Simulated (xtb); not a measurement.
# C2H5BFN (SMILES NB/C=C\F) at GFN1-xTB

We compute a geometry optimisation of C2H5BFN. 

Program for the calculation: xtb 6.7.1.

2 further runs of the same task are left out: 2 set aside as unsound or not needed.

## Step 1: The structure to begin with

C2H5BFN has 10 atoms, charge 0, and is taken as a singlet. As SMILES, `NB/C=C\F`. All atoms were displaced at random from a relaxed shape. The run starts from this shape.

Bond lengths: N1–B2 1.384 Å, B2–C3 1.475 Å, C3–C4 1.262 Å, C4–F5 1.248 Å, N1–H6 1.093 Å, N1–H7 0.985 Å, B2–H8 1.250 Å, C3–H9 1.103 Å, C4–H10 1.207 Å. Some angles: N1–B2–C3 116.7°, B2–C3–C4 123.8°, C3–C4–F5 127.1°, N1–B2–H8 119.1°, C3–B2–H8 124.0°, B2–N1–H6 125.9°, B2–N1–H7 131.0°, B2–C3–H9 119.8°, C4–C3–H9 116.1°, C3–C4–H10 128.0°.

## Step 2: A geometry optimisation at GFN1-xTB

Contents of xtb.inp:

```
$opt
   engine=inertial
$end
```

Contents of coord:

```
$coord
     -0.327376153830      2.011707945970      2.824214590514  n
     -0.725692626379     -0.003382609763      1.205097246935  b
      0.689126425867      0.018198062580     -1.196102150582  c
      0.410580795097     -1.613202500809     -2.913447458119  c
     -1.120437516552     -3.407251791745     -2.937314699073  f
     -1.191680191450      2.262285630096      4.683667302624  h
      0.879421846617      3.427320683189      2.738515510763  h
     -2.353975141663     -1.620988172443      1.762207405736  h
      2.219502230634      1.402214578995     -1.485400323001  h
      1.575086724876     -1.810962339751     -4.863871585868  h
$end
```

Run with:

```bash
$ xtb --gfn 1 -I xtb.inp --opt normal --parallel 1 -- coord > out.txt
```

The program printed:

```text
* xtb version 6.7.1
[...]
          :  # basis functions                  30          :
[...]
          :  # electrons                        28          :
[...]
          :  Hamiltonian                  GFN1-xTB          :
[...]
          :  net charge                          0          :
          :  unpaired electrons                  0          :
[...]
   *** convergence criteria satisfied after 10 iterations ***
[...]
   *** GEOMETRY OPTIMIZATION CONVERGED AFTER 64 CYCLES ***
[...]
   *** convergence criteria satisfied after 3 iterations ***
[...]
         ::                     SUMMARY                     ::
         :::::::::::::::::::::::::::::::::::::::::::::::::::::
         :: total energy             -16.678132230580 Eh    ::
         :: gradient norm              0.000937067651 Eh/a0 ::
         :: HOMO-LUMO gap              4.256233124434 eV    ::
         ::.................................................::
         :: SCC energy               -16.862498446999 Eh    ::
         :: -> electrostatic           0.030342357918 Eh    ::
         :: repulsion energy           0.186984735149 Eh    ::
         :: dispersion energy         -0.002618518730 Eh    ::
         :: halogen bond corr.         0.000000000000 Eh    ::
         :: add. restraining           0.000000000000 Eh    ::
         :: total charge              -0.000000000000 e     ::
         :::::::::::::::::::::::::::::::::::::::::::::::::::::
[...]
        14        2.0000           -0.4278675             -11.6429 (HOMO)
        15                         -0.2714538              -7.3866 (LUMO)
[...]
     #   Z sym  total        # sym  WBO       # sym  WBO       # sym  WBO
 ---------------------------------------------------------------------------
     1   7 n    3.288 --     2 b    1.363     7 h    0.933     6 h    0.933
     2   5 b    3.429 --     1 n    1.363     3 c    1.031     8 h    0.958
     3   6 c    3.960 --     4 c    1.852     2 b    1.031     9 h    0.966
     4   6 c    3.864 --     3 c    1.852    10 h    0.965     5 f    0.957
     5   9 f    1.099 --     4 c    0.957
     6   1 h    0.964 --     1 n    0.933
     7   1 h    0.961 --     1 n    0.933
     8   1 h    0.990 --     2 b    0.958
     9   1 h    1.002 --     3 c    0.966
    10   1 h    1.011 --     4 c    0.965
 ---------------------------------------------------------------------------
[...]
          | TOTAL ENERGY              -16.678132230580 Eh   |
          | GRADIENT NORM               0.000937067651 Eh/α |
          | HOMO-LUMO GAP               4.256233124434 eV   |
           -------------------------------------------------
[...]
```

Standard error:

```text
normal termination of xtb
```

Run time: 1.3 s. Hardware: 1 thread of Intel Xeon at 2.50GHz (Skylake/Cascade Lake), shared host.

The path in brief:

| step | energy from the first frame kept (eV) |
| --- | --- |
| 0 | 0.0000 |
| 3 | -0.5229 |
| 6 | -0.8009 |
| 9 | -0.8101 |
| 12 | -0.8279 |
| 15 | -0.8475 |
| 18 | -0.8592 |
| 21 | -0.8734 |
| 24 | -0.8840 |
| 27 | -0.8887 |
| 30 | -0.8908 |
| 33 | -0.8913 |
| 36 | -0.8920 |
| 39 | -0.8927 |
| 42 | -0.8932 |
| 45 | -0.8936 |
| 48 | -0.8938 |
| 51 | -0.8940 |
| 54 | -0.8943 |
| 57 | -0.8945 |
| 60 | -0.8947 |
| 63 | -0.8948 |
| 64 | -0.8949 |

After the run. Bond lengths: N1–B2 1.395 Å, B2–C3 1.551 Å, C3–C4 1.327 Å, C4–F5 1.332 Å, N1–H6 1.003 Å, N1–H7 1.004 Å, B2–H8 1.184 Å, C3–H9 1.086 Å, C4–H10 1.087 Å. Some angles: N1–B2–C3 118.3°, B2–C3–C4 125.2°, C3–C4–F5 121.9°, N1–B2–H8 118.9°, C3–B2–H8 122.8°, B2–N1–H6 122.8°, B2–N1–H7 123.1°, B2–C3–H9 119.0°, C4–C3–H9 115.8°, C3–C4–H10 127.1°.

## Step 3: Outcome

At GFN1-xTB:

```
               quantity         value
total energy at the end  -16.67813 Eh
          dipole moment        3.40 D
            HOMO energy     -11.64 eV
            LUMO energy      -7.39 eV
          HOMO–LUMO gap       4.26 eV
      dispersion energy  -6.87 kJ/mol
```

In words: At the final geometry: Bond lengths: N1–B2 1.395 Å, B2–C3 1.551 Å, C3–C4 1.327 Å, C4–F5 1.332 Å, N1–H6 1.003 Å, N1–H7 1.004 Å, B2–H8 1.184 Å, C3–H9 1.086 Å, C4–H10 1.087 Å. Some angles: N1–B2–C3 118.3°, B2–C3–C4 125.2°, C3–C4–F5 121.9°, N1–B2–H8 118.9°, C3–B2–H8 122.8°, B2–N1–H6 122.8°, B2–N1–H7 123.1°, B2–C3–H9 119.0°, C4–C3–H9 115.8°, C3–C4–H10 127.1°. The optimisation took 64 steps and changed the energy by -0.895 eV.
